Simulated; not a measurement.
# Pt: a trial structure relaxed, part 2 of 2

Aim: relax Pt from this start, C type (R-3m, No. 166), and see where it ends.

DFT PBE, scalar-relativistic, plane waves, PAW. Earlier steps stand in the parts before.

## Step 4: Full relaxation

input.yaml

```yaml
crystal:
  lattice:
    - [1.3706990115, 0.7913734433, 9.8346647909]
    - [-1.3706990115, 0.7913734433, 9.8346647909]
    - [0.0, -1.5827468865, 9.8346647909]
  atoms:
    - { symbol: Pt, position: [0.0442597054, 0.0442597054, 0.0442597054] }
    - { symbol: Pt, position: [0.9557402946, 0.9557402946, 0.9557402946] }
    - { symbol: Pt, position: [0.2077878701, 0.2077878701, 0.2077878701] }
    - { symbol: Pt, position: [0.7922121299, 0.7922121299, 0.7922121299] }
basis:
  ecutwfc: 420
kpoints:
  mp_grid: { grid: [21, 21, 21] }
hamiltonian:
  xc: pbe
scf:
  occupations: { method: gaussian, width: 0.1 }
output:
  forces: true
  stress: true
  eigenvalues: true
relax:
  adjacent_minimum: "off"
  f_tol: 0.01
  max_steps: 80
  cell: { stress_tol: 0.05 }
```

Output:

```text
Warning: RAYON_NUM_THREADS=4 ignored (pool sized by the plan → 4); use --threads N
basis.fft_grid_basis auto: the FFT boxes are laid along the combinations [[1, 0, -1], [0, 1, -1], [0, 0, 1]] of the cell's own vectors, 2.741, 2.741 and 9.961 Å long. The dense box has 20×20×72 points. Along the cell's own vectors, as sized, it would have 72×72×72, 12.96 times as many. Of the 12 symmetry operations that the crystal satisfies within crystal.symmetry.tolerance (time reversal apart; of a slab, those that keep its plane) the dense box along the cell's own vectors carries 12, and the one as laid loses 8 of those. basis.fft_grid_basis: typed keeps the cell's own vectors: state it where this run's energies or levels are differenced outside the engine with another run's, or held beside a run that keeps those vectors.
Engine: dft, x86_64-unknown-linux-gnu
Pseudopotentials: kind: paw
Pseudopotential: Pt, paw, valence charge 18, recommended cutoff 420 eV (normal), Pt.paw
Functional definition: PBE
  parameter kappa = 0.804
  parameter beta = 0.06672455060314922
  exchange = pbe_x(kappa = kappa, mu = beta*pi^2/3)
  correlation = pbe_c(beta = beta)
Crystal: 4 atoms, lattice volume = 64.008 Å³
Basis set: ecut = 420 eV, 1251 PW (Γ), FFT grids on a1−a3, a2−a3, a3, exchange–correlation on 40×40×144 points (8 copies of the dense FFT grid, shifted against one another)
Bands: 44, of which v1, the nominal top of the filled ones, is band 36 counted from 1 (35 counted from 0)
Symmetry: 12 space group operations
Space group: R-3m (ITA 166), of the structure as read, at distance tolerance 4.0e-5 Å
k-points: 891 of 9261
Non-local potential: Pt, projectors of the file, l = 0: 3, l = 1: 2, l = 2: 2, l = 3: 1
PAW form: soft (Blöchl's): semilocal exchange-correlation on the pseudo side does not see the compensation charge
PAW one-centre angular grid: Pt, 590 points (default); XC on 64 Gauss nodes
Initial density: superposition of atomic densities (neutral atoms: chi_scale 0, normalization atom), corrected by the library's trained network
Initial wavefunctions: pseudopotential atomic-orbital guess
Functional: x = pbe(κ = 0.804, μ = 0.2195149727645171), c = pbe(β = 0.06672455060314922)
SCF iter   1: F=—  HF=-50091.804670 eV  |F-HF|=—  |Δ(HF+E_count)|=         —  Δρ=7.34e-3  dr2=3.64e-2  ethr=1.77e-3  ⟨swp⟩=6.0  Hψ=138464  notcnv=0  defer=331
preconditioner: auto → Kerker (q_TF=auto, 2.782 Å⁻¹)  [metal: Δε(μ)=0.000 eV  Ē_g=8.968 eV  σ=0.100 eV  W_gap=0.00  n_scr=26 (ndim 8)  ℏωp=29.4 eV  f_vac=0.000  D(μ)=6.84/eV (n_scr^D=78)]
SCF iter   2: F=—  HF=-50091.807407 eV  |F-HF|=—  |Δ(HF+E_count)|=   2.74e-3  Δρ=3.90e-3  dr2=1.21e-2  ethr=5.05e-5  ⟨swp⟩=1.5  Hψ=48731  notcnv=0  defer=339
SCF iter   3: F=—  HF=-50091.808120 eV  |F-HF|=—  |Δ(HF+E_count)|=   7.13e-4  Δρ=4.19e-4  dr2=5.74e-4  ethr=1.68e-5  ⟨swp⟩=1.0  Hψ=37398  notcnv=0  defer=339
SCF iter   4: F=—  HF=-50091.808111 eV  |F-HF|=—  |Δ(HF+E_count)|=   8.49e-6  Δρ=1.33e-4  dr2=5.34e-5  ethr=7.97e-7  ⟨swp⟩=1.0  Hψ=37401  notcnv=0  defer=339
SCF iter   5: F=—  HF=-50091.808111 eV  |F-HF|=—  |Δ(HF+E_count)|=   8.67e-7  Δρ=3.17e-5  dr2=3.83e-6  ethr=7.42e-8  ⟨swp⟩=1.0  Hψ=37410  notcnv=0  defer=339
SCF iter   6: F=—  HF=-50091.808110 eV  |F-HF|=—  |Δ(HF+E_count)|=   7.73e-8  Δρ=8.98e-6  dr2=1.22e-7  ethr=5.32e-9  ⟨swp⟩=1.3  Hψ=38068  notcnv=0  defer=339
SCF iter   7: F=-50091.808110 eV  HF=-50091.808110 eV  |F-HF|=3.08e-9  |Δ(HF+E_count)|=   4.75e-9  Δρ=2.54e-6  dr2=6.81e-9  ethr=1.39e-10  ⟨swp⟩=7.8  Hψ=137705  notcnv=0
SCF 1 converged in 7 iterations: F = -50091.808110 eV  dr2 = 6.81e-9
relax step   1: F+E_penalty+E_count = -50091.80811046 eV  Δ(F+E_penalty+E_count) = +0.000e0 eV  max|allowed force component| = 5.828e-2 eV/Å  Δτ_max = 0.0000 Å  P = +0.298 GPa  Ω = 64.008 Å³  (7 SCF iters, dr2 threshold 1.00e-7 eV, accepted)
Crystal: 4 atoms, lattice volume = 64.146 Å³
Initial density: handed on by an earlier stage of this run
Initial wavefunctions: those handed on with the density
iter 1 solved again at ethr=7.53e-6 eV; its pass at ethr=3.10e-3 eV (dr2=5.42e-3 eV) is discarded
SCF iter   1: F=—  HF=-50091.807829 eV  |F-HF|=—  |Δ(HF+E_count)|=         —  Δρ=3.00e-3  dr2=5.29e-3  ethr=7.53e-6  ⟨swp⟩=2.3  Hψ=150633  notcnv=0
preconditioner: auto → Kerker (q_TF=auto, 2.781 Å⁻¹)  [metal: Δε(μ)=0.001 eV  Ē_g=8.959 eV  σ=0.100 eV  W_gap=0.01  n_scr=26 (ndim 8)  ℏωp=29.3 eV  f_vac=0.000  D(μ)=6.95/eV (n_scr^D=78)]
SCF iter   2: F=—  HF=-50091.807603 eV  |F-HF|=—  |Δ(HF+E_count)|=   2.26e-4  Δρ=1.60e-3  dr2=1.86e-3  ethr=7.35e-6  ⟨swp⟩=1.0  Hψ=39204  notcnv=0
SCF iter   3: F=—  HF=-50091.807506 eV  |F-HF|=—  |Δ(HF+E_count)|=   9.65e-5  Δρ=1.16e-4  dr2=6.82e-5  ethr=2.58e-6  ⟨swp⟩=1.0  Hψ=39204  notcnv=0
SCF iter   4: F=—  HF=-50091.807498 eV  |F-HF|=—  |Δ(HF+E_count)|=   8.02e-6  Δρ=5.75e-5  dr2=8.35e-6  ethr=9.47e-8  ⟨swp⟩=1.0  Hψ=39232  notcnv=0
SCF iter   5: F=—  HF=-50091.807497 eV  |F-HF|=—  |Δ(HF+E_count)|=   8.56e-7  Δρ=2.58e-5  dr2=9.66e-7  ethr=1.16e-8  ⟨swp⟩=2.0  Hψ=55416  notcnv=0
SCF iter   6: F=-50091.807497 eV  HF=-50091.807497 eV  |F-HF|=3.41e-8  |Δ(HF+E_count)|=   8.20e-8  Δρ=1.07e-5  dr2=6.85e-8  ethr=5.56e-10  ⟨swp⟩=3.6  Hψ=112227  notcnv=0
SCF 2 converged in 6 iterations: F = -50091.807497 eV  dr2 = 6.85e-8
relax step   2: F+E_penalty+E_count = -50091.80749738 eV  Δ(F+E_penalty+E_count) = +6.131e-4 eV  max|allowed force component| = 1.081e-1 eV/Å  Δτ_max = 0.0135 Å  P = -0.288 GPa  Ω = 64.146 Å³  energy of the carried Pulay correction = -6.237e-5 eV  (6 SCF iters, dr2 threshold 4.00e-7 eV, rejected (line search))
Crystal: 4 atoms, lattice volume = 64.080 Å³
iter 1 solved again at ethr=2.42e-6 eV; its pass at ethr=3.10e-3 eV (dr2=1.74e-3 eV) is discarded
SCF iter   1: F=—  HF=-50091.808945 eV  |F-HF|=—  |Δ(HF+E_count)|=         —  Δρ=1.67e-3  dr2=1.74e-3  ethr=2.42e-6  ⟨swp⟩=2.2  Hψ=145819  notcnv=0
preconditioner: auto → Kerker (q_TF=auto, 2.782 Å⁻¹)  [metal: Δε(μ)=0.000 eV  Ē_g=8.963 eV  σ=0.100 eV  W_gap=0.00  n_scr=26 (ndim 8)  ℏωp=29.3 eV  f_vac=0.000  D(μ)=6.92/eV (n_scr^D=78)]
SCF iter   2: F=—  HF=-50091.808874 eV  |F-HF|=—  |Δ(HF+E_count)|=   7.10e-5  Δρ=9.00e-4  dr2=6.32e-4  ethr=2.42e-6  ⟨swp⟩=1.0  Hψ=39204  notcnv=0
SCF iter   3: F=—  HF=-50091.808841 eV  |F-HF|=—  |Δ(HF+E_count)|=   3.31e-5  Δρ=6.88e-5  dr2=2.01e-5  ethr=8.77e-7  ⟨swp⟩=1.0  Hψ=39204  notcnv=0
SCF iter   4: F=—  HF=-50091.808835 eV  |F-HF|=—  |Δ(HF+E_count)|=   5.37e-6  Δρ=2.61e-5  dr2=1.79e-6  ethr=2.79e-8  ⟨swp⟩=1.0  Hψ=39209  notcnv=0
SCF iter   5: F=—  HF=-50091.808837 eV  |F-HF|=—  |Δ(HF+E_count)|=   1.45e-6  Δρ=9.37e-6  dr2=1.80e-7  ethr=2.48e-9  ⟨swp⟩=1.6  Hψ=47686  notcnv=0
SCF iter   6: F=—  HF=-50091.808837 eV  |F-HF|=—  |Δ(HF+E_count)|=   1.35e-8  Δρ=3.30e-6  dr2=6.93e-9  ethr=2.50e-10  ⟨swp⟩=1.4  Hψ=43466  notcnv=0
SCF iter   7: F=—  HF=-50091.808837 eV  |F-HF|=—  |Δ(HF+E_count)|=  2.47e-10  Δρ=6.89e-7  dr2=5.69e-10  ethr=9.62e-12  ⟨swp⟩=2.0  Hψ=58198  notcnv=0
SCF iter   8: F=—  HF=-50091.808837 eV  |F-HF|=—  |Δ(HF+E_count)|=    0.00e0  Δρ=2.31e-7  dr2=4.27e-11  ethr=1.00e-12  ⟨swp⟩=1.9  Hψ=51799  notcnv=0
SCF iter   9: F=-50091.808837 eV  HF=-50091.808837 eV  |F-HF|=7.28e-12  |Δ(HF+E_count)|=  7.28e-12  Δρ=5.95e-8  dr2=2.83e-12  ethr=1.00e-12  ⟨swp⟩=4.0  Hψ=123262  notcnv=0
SCF 3 converged in 9 iterations: F = -50091.808837 eV  dr2 = 2.83e-12
relax step   3: F+E_penalty+E_count = -50091.80883681 eV  Δ(F+E_penalty+E_count) = -7.264e-4 eV  max|allowed force component| = 3.383e-3 eV/Å  Δτ_max = 0.0054 Å  P = -0.023 GPa  Ω = 64.080 Å³  energy of the carried Pulay correction = -3.235e-5 eV  (9 SCF iters, accepted)
Crystal: 4 atoms, lattice volume = 64.070 Å³
iter 1 solved again at ethr=3.31e-9 eV; its pass at ethr=3.10e-3 eV (dr2=2.38e-6 eV) is discarded
SCF iter   1: F=—  HF=-50091.808845 eV  |F-HF|=—  |Δ(HF+E_count)|=         —  Δρ=5.97e-5  dr2=7.83e-7  ethr=3.31e-9  ⟨swp⟩=3.1  Hψ=169887  notcnv=0
preconditioner: auto → Kerker (q_TF=auto, 2.782 Å⁻¹)  [metal: Δε(μ)=0.001 eV  Ē_g=8.966 eV  σ=0.100 eV  W_gap=0.00  n_scr=26 (ndim 8)  ℏωp=29.3 eV  f_vac=0.000  D(μ)=6.92/eV (n_scr^D=78)]
SCF iter   2: F=—  HF=-50091.808845 eV  |F-HF|=—  |Δ(HF+E_count)|=   4.49e-7  Δρ=2.90e-5  dr2=1.97e-7  ethr=1.09e-9  ⟨swp⟩=1.0  Hψ=39204  notcnv=0
iter 3 did not close the SCF: its close was put off for the readings that it lacked (scf_convergence_deferred on its scf_iter line)
SCF iter   3: F=-50091.808845 eV  HF=-50091.808845 eV  |F-HF|=2.06e-9  |Δ(HF+E_count)|=   2.09e-8  Δρ=3.71e-6  dr2=6.70e-9  ethr=2.74e-10  ⟨swp⟩=2.2  Hψ=62158  notcnv=0
iter 4 did not close the SCF: its close was put off for the readings that it lacked (scf_convergence_deferred on its scf_iter line)
SCF iter   4: F=-50091.808845 eV  HF=-50091.808845 eV  |F-HF|=1.46e-10  |Δ(HF+E_count)|=  3.71e-10  Δρ=6.27e-7  dr2=3.13e-10  ethr=9.30e-12  ⟨swp⟩=2.3  Hψ=59460  notcnv=0
iter 5 did not close the SCF: its close was put off for the readings that it lacked (scf_convergence_deferred on its scf_iter line)
SCF iter   5: F=-50091.808845 eV  HF=-50091.808845 eV  |F-HF|=2.91e-11  |Δ(HF+E_count)|=  7.28e-12  Δρ=1.76e-7  dr2=4.68e-11  ethr=1.00e-12  ⟨swp⟩=1.0  Hψ=39204  notcnv=0
SCF iter   6: F=-50091.808845 eV  HF=-50091.808845 eV  |F-HF|=7.28e-12  |Δ(HF+E_count)|=  7.28e-12  Δρ=4.21e-8  dr2=3.13e-12  ethr=1.00e-12  ⟨swp⟩=1.0  Hψ=81972  notcnv=0
SCF 4 converged in 6 iterations: F = -50091.808845 eV  dr2 = 3.13e-12
relax step   4: F+E_penalty+E_count = -50091.80884519 eV  Δ(F+E_penalty+E_count) = -8.375e-6 eV  max|allowed force component| = 2.482e-4 eV/Å  Δτ_max = 0.0001 Å  P = +0.006 GPa  Ω = 64.070 Å³  energy of the carried Pulay correction = -2.805e-5 eV  (6 SCF iters, dr2 threshold 1.35e-8 eV, accepted)
Initial wavefunctions: pseudopotential atomic-orbital guess (no wavefunctions were taken with the density)
iter 1 solved again at ethr=2.65e-8 eV; its pass at ethr=3.10e-3 eV (dr2=1.91e-5 eV) is discarded
SCF iter   1: F=—  HF=-50091.808875 eV  |F-HF|=—  |Δ(HF+E_count)|=         —  Δρ=5.50e-5  dr2=4.26e-8  ethr=2.65e-8  ⟨swp⟩=3.9  Hψ=237869  notcnv=0
preconditioner: auto → Kerker (q_TF=auto, 2.782 Å⁻¹)  [metal: Δε(μ)=0.000 eV  Ē_g=8.966 eV  σ=0.100 eV  W_gap=0.00  n_scr=26 (ndim 8)  ℏωp=29.3 eV  f_vac=0.000  D(μ)=6.92/eV (n_scr^D=78)]
SCF iter   2: F=—  HF=-50091.808880 eV  |F-HF|=—  |Δ(HF+E_count)|=   4.83e-6  Δρ=2.80e-5  dr2=1.09e-8  ethr=5.92e-11  ⟨swp⟩=2.0  Hψ=65657  notcnv=0
iter 3 did not close the SCF: its close was put off for the readings that it lacked (scf_convergence_deferred on its scf_iter line)
SCF iter   3: F=-50091.808881 eV  HF=-50091.808881 eV  |F-HF|=8.73e-11  |Δ(HF+E_count)|=   1.41e-6  Δρ=3.44e-7  dr2=2.42e-11  ethr=1.51e-11  ⟨swp⟩=1.0  Hψ=39204  notcnv=0
iter 4 did not close the SCF: its close was put off for the readings that it lacked (scf_convergence_deferred on its scf_iter line)
SCF iter   4: F=-50091.808881 eV  HF=-50091.808881 eV  |F-HF|=1.46e-11  |Δ(HF+E_count)|=  1.02e-10  Δρ=5.71e-8  dr2=1.09e-12  ethr=1.00e-12  ⟨swp⟩=1.0  Hψ=39206  notcnv=0
iter 5 did not close the SCF: its close was put off for the readings that it lacked (scf_convergence_deferred on its scf_iter line)
SCF iter   5: F=-50091.808881 eV  HF=-50091.808881 eV  |F-HF|=2.18e-11  |Δ(HF+E_count)|=  7.28e-12  Δρ=1.72e-8  dr2=2.61e-13  ethr=1.00e-12  ⟨swp⟩=1.0  Hψ=39204  notcnv=0
iter 6 did not close the SCF: its close was put off for the readings that it lacked (scf_convergence_deferred on its scf_iter line)
SCF iter   6: F=-50091.808881 eV  HF=-50091.808881 eV  |F-HF|=1.46e-11  |Δ(HF+E_count)|=  7.28e-12  Δρ=3.13e-9  dr2=2.14e-14  ethr=1.00e-12  ⟨swp⟩=1.0  Hψ=39204  notcnv=0
SCF iter   7: F=-50091.808881 eV  HF=-50091.808881 eV  |F-HF|=2.18e-11  |Δ(HF+E_count)|=  2.91e-11  Δρ=1.32e-9  dr2=8.26e-15  ethr=1.00e-12  ⟨swp⟩=1.5  Hψ=84810  notcnv=0
SCF 5 converged in 7 iterations: F = -50091.808881 eV  dr2 = 8.26e-15
relax step   5: F+E_penalty+E_count = -50091.80888098 eV  Δ(F+E_penalty+E_count) = -3.579e-5 eV  max|allowed force component| = 2.396e-4 eV/Å  Δτ_max = 0.0000 Å  P = +0.005 GPa  Ω = 64.070 Å³  stress off target by 7.01e-3 GPa  SCF on the basis re-selected at this cell (its energy is not comparable with the rows above)  (7 SCF iters)
basis re-selected at this cell: Δ(F+E_penalty+E_count) = -3.579e-5 eV, ΔP = -0.001 GPa vs the last step (what re-selecting the basis moved, of the pressure what is left beyond the Pulay correction that the steps carried, after the strain that the cell walked since its last selection, with what the two solves' SCF thresholds leave and, on support functions, any second-order correction that the steps lacked; it is no measure of the basis error at this ecutwfc). This SCF's stress stands 7.01e-3 GPa from its target on what of the cell is left free (relax.cell.stress_tol is 5.00e-2 GPa) and its largest allowed force component is 2.40e-4 eV/Å (relax.f_tol is 1.00e-2 eV/Å): within both
SCF converged after 7 iterations
Free energy (F): -50091.808881 eV
Harris-Foulkes:  -50091.808881 eV  (|F-HF|=2.18e-11)
Internal energy: -50091.774293 eV  (E = F + TS)
E sigma→0 (E₀):  -50091.791587 eV
Entropy (-TS):   -0.034588 eV (-8.647 meV/atom)
Fermi energy:    21.598994 eV
--- Per-component energies (eV) ---
  E_band       = -627.650430
  E_kinetic    = 2548.115414
  E_local      = -6268.355189  (includes V_loc(G=0)·N_el)
  E_nonlocal   = 799.153483
  E_hartree    = 2328.673436
  E_xc         = -1046.208386
  E_vxc        = -1210.099590  (∫ρ·V_xc dr)
  E_paw        = -37815.800826  (= ΣΔE_a)
  E_vpaw       = -1153.812213  (= ΣTr[D̂ρ^β])
  E_aug_tail   = 0.000793  (compensation charges beyond the density's cutoff)
  E_ewald      = -10637.353018
  E_smearing   = -0.034588  (= −TS)
  E_closure    = 0.000000  (closes the sum)
  Σ components = -50091.808881   (vs F -50091.808881, Δ=0.00e0)
--- Forces (eV/Å), atoms counted from 1 ---
  atom   1  Pt    -0.00000000    -0.00000000    -0.00023955
  atom   2  Pt     0.00000000     0.00000000     0.00023955
  atom   3  Pt    -0.00000000    -0.00000000    -0.00017365
  atom   4  Pt     0.00000000     0.00000000     0.00017365
  max |Σ_I F_I| component: 1.85e-17 eV/Å
--- Stress (GPa, compression-positive) ---
        0.007009       0.000000      -0.000000
        0.000000       0.007009      -0.000000
       -0.000000      -0.000000       0.000479
  P = ⅓ Tr σ = 0.0048 GPa (0.048 kbar)
--- Band table (eV; the first three rows and the last of 891) ---
  k-point 0: bands = ["-76.7474", "-76.7373", "-76.7366", "-76.7267", "-31.0734", "-30.8818", "-30.8700", "-30.8296", "-30.8296", "-30.8133", "-30.8133", "-30.7833", "-30.7833", "-30.7669", "-30.7669", "-30.6973", "11.9635", "13.4793", "13.7323", "14.5883", "16.6670", "17.5670", "17.9212", "18.0979", "18.0979", "18.1339", "18.1339", "18.3976", "18.3976", "18.4533", "18.4533", "20.1142", "20.1142", "20.1242", "20.1242", "20.7457", "21.1811", "21.1811", "21.3848", "21.3848", "26.0012", "32.2725", "32.8027", "36.4746"]
  k-point 1: bands = ["-76.7468", "-76.7368", "-76.7359", "-76.7262", "-31.0713", "-30.8837", "-30.8696", "-30.8366", "-30.8320", "-30.8207", "-30.8155", "-30.7923", "-30.7853", "-30.7757", "-30.7691", "-30.6973", "12.0477", "13.5571", "13.8215", "14.6690", "16.6758", "17.5495", "17.8961", "18.0561", "18.0878", "18.1588", "18.1949", "18.3557", "18.4247", "18.4589", "18.5127", "19.8083", "20.0597", "20.1128", "20.1256", "20.4457", "21.1859", "21.3641", "21.3811", "21.8291", "26.0099", "32.3259", "32.8873", "36.6052"]
  k-point 2: bands = ["-76.7449", "-76.7354", "-76.7340", "-76.7247", "-31.0651", "-30.8911", "-30.8789", "-30.8498", "-30.8392", "-30.8386", "-30.8219", "-30.8181", "-30.8002", "-30.7914", "-30.7753", "-30.6976", "12.2953", "13.7833", "14.0800", "14.9011", "16.6904", "17.5038", "17.8146", "17.9463", "17.9718", "18.2433", "18.3374", "18.3499", "18.3740", "18.6398", "18.6868", "19.1475", "19.9561", "20.0270", "20.0853", "20.3789", "21.1952", "21.3269", "21.3700", "22.7301", "26.0351", "32.4753", "33.1288", "36.9590"]
  k-point 890: bands = ["-76.7448", "-76.7425", "-76.7298", "-76.7285", "-31.0486", "-30.9695", "-30.8391", "-30.8327", "-30.8219", "-30.8139", "-30.7949", "-30.7869", "-30.7751", "-30.7683", "-30.7536", "-30.7445", "12.3705", "12.7322", "14.3720", "14.5967", "16.6372", "17.5591", "18.0584", "18.1446", "18.1675", "18.2033", "18.2738", "18.3147", "18.4424", "18.5689", "18.9032", "19.1117", "19.8157", "19.8406", "20.6473", "20.7706", "20.7880", "20.8706", "21.5002", "21.6010", "28.3011", "28.7160", "35.6907", "35.8767"]
--- Relaxed structure (4 steps of the walk, 3 accepted, 1 SCFs on fresh bases) ---
  F+E_penalty+E_count = -50091.80888098 eV   max|allowed force component| = 2.396e-4 eV/Å   (the final SCF, on the basis selected at the relaxed cell)
  cell:  # Å, volume = 64.0702 Å³
    - [1.3723634274092182, 0.7923343942573502, 9.820359322769031]
    - [-1.3723634274092182, 0.7923343942573502, 9.820359322769031]
    - [-3.460900809943773e-34, -1.584668788464775, 9.82035932277306]
  atoms:
    - { symbol: Pt, position: [0.04443909489418388, 0.04443909489418388, 0.04443909489418388] }
    - { symbol: Pt, position: [0.9555609051058158, 0.9555609051058158, 0.9555609051058158] }
    - { symbol: Pt, position: [0.20762405610305598, 0.20762405610305598, 0.20762405610305595] }
    - { symbol: Pt, position: [0.7923759438969439, 0.7923759438969439, 0.7923759438969439] }
```

Run time: 2.1 min. Hardware: 4 threads of an x86-64 CPU, shared host; peak memory 1.8 GiB.

Step by step:

| step | energy from step 1 (eV/cell) | largest force component (eV/Å) | pressure (GPa) | volume (Å³) |
| --- | --- | --- | --- | --- |
| 1 | 0.0000 | 0.0583 | 0.30 | 64.01 |
| 2 | 0.0006 | 0.1081 | -0.29 | 64.15 |
| 3 | -0.0007 | 0.0034 | -0.02 | 64.08 |
| 4 | -0.0007 | 0.0002 | 0.01 | 64.07 |
| 5 | -0.0008 | 0.0002 | 0.00 | 64.07 |

Step 1 is the start. Step 5 repeats the geometry before it on a plane-wave basis chosen anew for that cell, so its energy need not be comparable with the rows above.

Lengths and angles in the start's conventional setting:

|  | before | after | change |
| --- | --- | --- | --- |
| a (Å) | 2.741 | 2.745 | +0.1 % |
| b (Å) | 2.741 | 2.745 | +0.1 % |
| c (Å) | 29.504 | 29.461 | -0.1 % |
| volume (Å³/atom) | 16.00 | 16.02 | +0.1 % |
| shortest distance (Å) | 2.612 | 2.618 | +0.3 % |
| space group (0.01 Å) | R-3m | R-3m | same |

Forces and stress were held to the start's 12 operations: a distortion of lower symmetry was not tested.

## Step 5: Results

What follows sums up all 2 parts. Changes of volume or cell count from the first structure of part 1.

```
           quantity                                                                        value
cell (conventional)  a = 2.745 Å, b = 2.745 Å, c = 29.461 Å, α = 90.00°, β = 90.00°, γ = 120.00°
        space group                                                               R-3m (No. 166)
             volume                                                                16.02 Å³/atom
    gap on the mesh                                                                 none (metal)
```

What this shows: The space group stayed R-3m, and from the first guess the volume went from 18.37 to 16.02 Å³/atom. The runs treat Pt without spin-orbit coupling.
